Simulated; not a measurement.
# C₃H₆BrN: trial inputs and their diagnosis

2 inputs were typed for C₃H₆BrN. Each is run as it stands; the log then has to tell whether the result can be used.

Method: the settings change from run to run; program: unnamed code, Gaussian basis.

## Step 1: The molecule

The geometry comes from an earlier relaxation with PBE0-D4/def2-TZVP; it is a stationary point, not always the lowest conformer.

11 atoms, charge 0, spin multiplicity 1.

Atoms are counted from 1 here; the program's logs count them from 0.

Bond lengths: N1–C2 1.370 Å, N1–H6 1.007 Å, N1–H7 1.005 Å, C2–C3 1.339 Å, C2–H8 1.087 Å, C3–C4 1.464 Å, C3–H9 1.086 Å, C4–Br5 1.998 Å, C4–H10 1.088 Å, C4–H11 1.087 Å. Angles: C2–N1–H6 117.1°, C2–N1–H7 117.0°, H6–N1–H7 113.9°, N1–C2–C3 126.6°, N1–C2–H8 114.0°, C3–C2–H8 119.3°, C2–C3–C4 121.9°, C2–C3–H9 120.3°, C4–C3–H9 117.8°, C3–C4–Br5 112.6°, C3–C4–H10 112.9°, C3–C4–H11 113.9°, Br5–C4–H10 104.3°, Br5–C4–H11 102.5°, H10–C4–H11 109.9°.

## Step 2: Input 1

in.yaml reads:

```yaml
crystal:
  periodic: [false, false, false]
  atoms:
    - {symbol: N, position_ang: [-0.862961, 1.200598, 1.500993]}
    - {symbol: C, position_ang: [-0.643830, 0.282269, 0.508030]}
    - {symbol: C, position_ang: [0.543324, -0.091766, 0.015621]}
    - {symbol: C, position_ang: [0.665990, -1.144155, -0.994124]}
    - {symbol: Br, position_ang: [1.112453, -0.423604, -2.803547]}
    - {symbol: H, position_ang: [-0.107531, 1.829428, 1.718447]}
    - {symbol: H, position_ang: [-1.771187, 1.628606, 1.533901]}
    - {symbol: H, position_ang: [-1.546727, -0.204649, 0.147978]}
    - {symbol: H, position_ang: [1.453589, 0.398879, 0.348801]}
    - {symbol: H, position_ang: [-0.260001, -1.694094, -1.145690]}
    - {symbol: H, position_ang: [1.482280, -1.838411, -0.809912]}
basis:
  gaussian: {orbitals: STO-3G}
magnetization: {spin_polarized: true, initial_magnetization: 0}
hamiltonian: {xc: {name: B2PLYP}, dispersion: rvv10}
scf: {lower_state_search: full}
output: {forces: true}
```

Run with:

```console
$ dft run in.yaml --threads 4 --pin off --events-out ev --progress --plain --max-ram 10444MiB
```

What it wrote:

```text
Error: invalid value for `hamiltonian.dispersion`: this functional's text states its nonlocal part
```

Wall time 0.05 s (4 threads of Intel Xeon Platinum 8488C, shared host).

What is wrong: The program refused the input. The dispersion term doesn't go with the functional. To mend it, leave the dispersion key out, or pick one that has parameters for this functional.

## Step 3: Input 2

in.yaml reads:

```yaml
crystal:
  periodic: [false, false, false]
  atoms:
    - {symbol: N, position_ang: [-0.862961, 1.200598, 1.500993]}
    - {symbol: C, position_ang: [-0.643830, 0.282269, 0.508030]}
    - {symbol: C, position_ang: [0.543324, -0.091766, 0.015621]}
    - {symbol: C, position_ang: [0.665990, -1.144155, -0.994124]}
    - {symbol: Br, position_ang: [1.112453, -0.423604, -2.803547]}
    - {symbol: H, position_ang: [-0.107531, 1.829428, 1.718447]}
    - {symbol: H, position_ang: [-1.771187, 1.628606, 1.533901]}
    - {symbol: H, position_ang: [-1.546727, -0.204649, 0.147978]}
    - {symbol: H, position_ang: [1.453589, 0.398879, 0.348801]}
    - {symbol: H, position_ang: [-0.260001, -1.694094, -1.145690]}
    - {symbol: H, position_ang: [1.482280, -1.838411, -0.809912]}
basis:
  gaussian: {orbitals: aug-cc-pVDZ}
total_charge: -1
magnetization: {spin_polarized: true, initial_magnetization: 1}
hamiltonian: {xc: {name: CCSD(T)}}
output: {forces: true}
```

Same command.

What it wrote:

```text
Error: YAML parse error: error: line 19 column 19: hamiltonian.xc: no functional is named "CCSD(T)"; the names, which are not case-sensitive, are SVWN5, SPW92, PBE, PBE0, PBEsol, revPBE, revPBE0, RPBE, rPW86-PBE, HSE06, wPBEh, LC-wPBE, HISS, HF, BLYP, B3LYP, B3LYP5, BHLYP, CAM-B3LYP, r2SCAN, r2SCANh, r2SCAN0, r2SCAN50, B97, wB97, wB97X, wB97X-V, B97M-V, wB97M-V, B2PLYP, B2GP-PLYP, PBE0-DH, PBE-QIDH
  --> <input>:19:19
   |
17 | total_charge: -1
18 | magnetization: {spin_polarized: true, initial_magnetization: 1}
19 | hamiltonian: {xc: {name: CCSD(T)}}
   |                   ^ hamiltonian.xc: no functional is named "CCSD(T)"; the names, which are not case-sensitive, are SVWN5, SPW92, PBE, PBE0, PBEsol, revPBE, revPBE0, RPBE, rPW86-PBE, HSE06, wPBEh, LC-wPBE, HISS, HF, BLYP, B3LYP, B3LYP5, BHLYP, CAM-B3LYP, r2SCAN, r2SCANh, r2SCAN0, r2SCAN50, B97, wB97, wB97X, wB97X-V, B97M-V, wB97M-V, B2PLYP, B2GP-PLYP, PBE0-DH, PBE-QIDH
20 | output: {forces: true}
   |
```

Wall time 0.05 s (4 threads of Intel Xeon Platinum 8488C, shared host).

What is wrong: Refused before any calculation. The method's name isn't one that the program takes here. It also asks for charge -1 and multiplicity 2, another species or state than the molecule above. To mend it, name a functional that the program knows, and put coupled cluster under correlation.

## Step 4: Summary

| input | level | ended | cause | time |
| --- | --- | --- | --- | --- |
| 1 | B2PLYP/STO-3G | refused | the dispersion term doesn't go with the functional | 0.05 s |
| 2 | CCSD(T)/aug-cc-pVDZ | refused | the method's name isn't one that the program takes here | 0.05 s |

In words: 2 refused. A refusal costs no computing time.
